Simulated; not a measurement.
# CH3Cl2Si (SMILES [CH2][SiH](Cl)Cl) at UMP2/6-31G(d) (spherical functions)

What is the vertical doublet–quartet gap of CH3Cl2Si at UMP2/6-31G* (spherical functions)? 

Program for the calculation: unnamed code.

58 further runs of the same task are left out: 2 that didn't finish, 56 set aside as unsound or not needed. Runs told in other sessions of the task aren't counted.

### 1 Starting point

The species is CH3Cl2Si (7 atoms), meant as a doublet with charge 0. As SMILES, `[CH2][SiH](Cl)Cl`. Geometry: relaxed at PBE0-D4/def2-TZVP. This is one conformer, not always the lowest.

Bond lengths: C1–Si2 1.823 Å, Si2–Cl3 2.049 Å, Si2–Cl4 2.049 Å, C1–H5 1.085 Å, C1–H6 1.085 Å, Si2–H7 1.475 Å. Angles: C1–Si2–Cl3 110.0°, C1–Si2–Cl4 110.0°, Cl3–Si2–Cl4 107.9°, C1–Si2–H7 112.5°, Cl3–Si2–H7 108.1°, Cl4–Si2–H7 108.2°, Si2–C1–H5 122.1°, Si2–C1–H6 122.1°, H5–C1–H6 115.8°.

### 2 The energy at UMP2/6-31G(d) (spherical functions)

Contents of in.yaml:

```yaml
crystal:
  periodic: [false, false, false]
  atoms:
    - {symbol: C, position_ang: [-0.692700, 0.892600, 0.197500]}
    - {symbol: Si, position_ang: [0.466300, -0.499500, -0.003900]}
    - {symbol: Cl, position_ang: [1.593800, -0.235400, -1.694300]}
    - {symbol: Cl, position_ang: [-0.574000, -2.252500, -0.209200]}
    - {symbol: H, position_ang: [-1.447700, 1.127200, -0.545500]}
    - {symbol: H, position_ang: [-0.668800, 1.540600, 1.067500]}
    - {symbol: H, position_ang: [1.384500, -0.641000, 1.142000]}
basis:
  gaussian: {orbitals: 6-31G_st_-spherical.json}
magnetization: {spin_polarized: true, initial_magnetization: 1}
correlation: {method: mp2, frozen_orbitals: {C: 1, Cl: 5, H: 0, Si: 5}}
accuracy: high
```

The basis set 6-31G* is read from a file made from the Basis Set Exchange's data (not shown).

Command:

```sh
$ dft run in.yaml --threads 1 --pin off --max-ram 3480MiB --events-out events.jsonl --progress --plain --runs-dir runs
```

What it wrote:

```text
Warning: RAYON_NUM_THREADS=1 ignored (pool sized by the plan → 1); use --threads N
Functional definition: HF
  name "HF"
  exchange = exact_x
  correlation = 0
1599 factors; integrals over basis functions are off by at most 3.7e-9 eV
mean field evaluation 1: about -33946.2177 eV, gradient 1.4e1 eV
mean field evaluation 2: about -33946.3038 eV, gradient 1.4e1 eV
mean field evaluation 4: about -33947.7933 eV, gradient 1.7e0 eV
mean field evaluation 8: about -33947.8258 eV, gradient 2.3e-1 eV
mean field evaluation 16: about -33947.8269 eV, gradient 2.7e-8 eV
mean field -33947.82689157 eV, -1247.5596276017 hartree, gradient 5.3e-8 eV, S^2 0.759953; 0 other end points of the search recorded, 0 dependent functions left out
16 core orbitals not correlated: weight in the atoms' cores, before any rotation towards them, 1.000 or more for the frozen orbitals, at most 0.000 for the correlated occupied ones
reference -33947.82689157 eV, -1247.5596276017 hartree; 13, 12 occupied and 45, 46 virtual orbitals, 1599 factors
second order -11.74519967 eV of doubles, -0.00000000 eV of singles
Total energy: -33959.57209124 eV, -1247.9912557285 hartree
```

Run time: 2.8 s. Hardware: 1 thread of Arm Neoverse V2, shared host; peak memory 0.25 GiB.

### 3 The quartet, same level

Contents of in.yaml:

```yaml
basis:
  gaussian:
    orbitals: 6-31G_st_-spherical.json
crystal:
  periodic: [false, false, false]
  atoms:
    - symbol: C
      position_ang: [-0.692700, 0.892600, 0.197500]
    - symbol: Si
      position_ang: [0.466300, -0.499500, -0.003900]
    - symbol: Cl
      position_ang: [1.593800, -0.235400, -1.694300]
    - symbol: Cl
      position_ang: [-0.574000, -2.252500, -0.209200]
    - symbol: H
      position_ang: [-1.447700, 1.127200, -0.545500]
    - symbol: H
      position_ang: [-0.668800, 1.540600, 1.067500]
    - symbol: H
      position_ang: [1.384500, -0.641000, 1.142000]
magnetization:
  spin_polarized: true
  initial_magnetization: 3
correlation:
  method: mp2
  frozen_orbitals: {C: 1, Cl: 5, H: 0, Si: 5}
accuracy: high
```

The basis set 6-31G* is read from a file made from the Basis Set Exchange's data (not shown).

Command:

```sh
$ dft run in.yaml --threads 1 --pin off --max-ram 3480MiB --events-out events.jsonl --progress --plain --runs-dir runs
```

What it wrote, shortened:

```text
Warning: RAYON_NUM_THREADS=1 ignored (pool sized by the plan → 1); use --threads N
[... 2 set-up lines as earlier in the session ...]
[...]
1599 factors; integrals over basis functions are off by at most 3.7e-9 eV
[...]
mean field -33939.39017354 eV, -1247.2495839326 hartree, gradient 2.3e-8 eV, S^2 3.770037; 12 other end points of the search recorded, 0 dependent functions left out
16 core orbitals not correlated: weight in the atoms' cores, before any rotation towards them, 1.000 or more for the frozen orbitals, at most 0.000 for the correlated occupied ones
reference -33939.39017354 eV, -1247.2495839326 hartree; 14, 11 occupied and 44, 47 virtual orbitals, 1599 factors
second order -11.48537535 eV of doubles, -0.00000000 eV of singles
Total energy: -33950.87554889 eV, -1247.6716636916 hartree
```

Wall time 30 s (1 thread of Arm Neoverse V2, shared host); peak memory 0.36 GiB.

### 4 Results

Level: UMP2/6-31G* (spherical functions), 16 core orbitals frozen.

| quantity | value |
| --- | --- |
| doublet: total energy | -1247.99126 Eh |
| doublet: correlation energy (16 core orbitals frozen) | -431.6 mEh |
| doublet: ⟨S²⟩ of the reference determinant | 0.760 |
| quartet: total energy | -1247.67166 Eh |
| quartet: correlation energy (16 core orbitals frozen) | -422.1 mEh |
| quartet: ⟨S²⟩ of the reference determinant | 3.770 |
| vertical energy of the quartet above the doublet | 8.697 eV |

In words: At this shape the quartet lies 8.70 eV (839 kJ/mol) above the doublet.
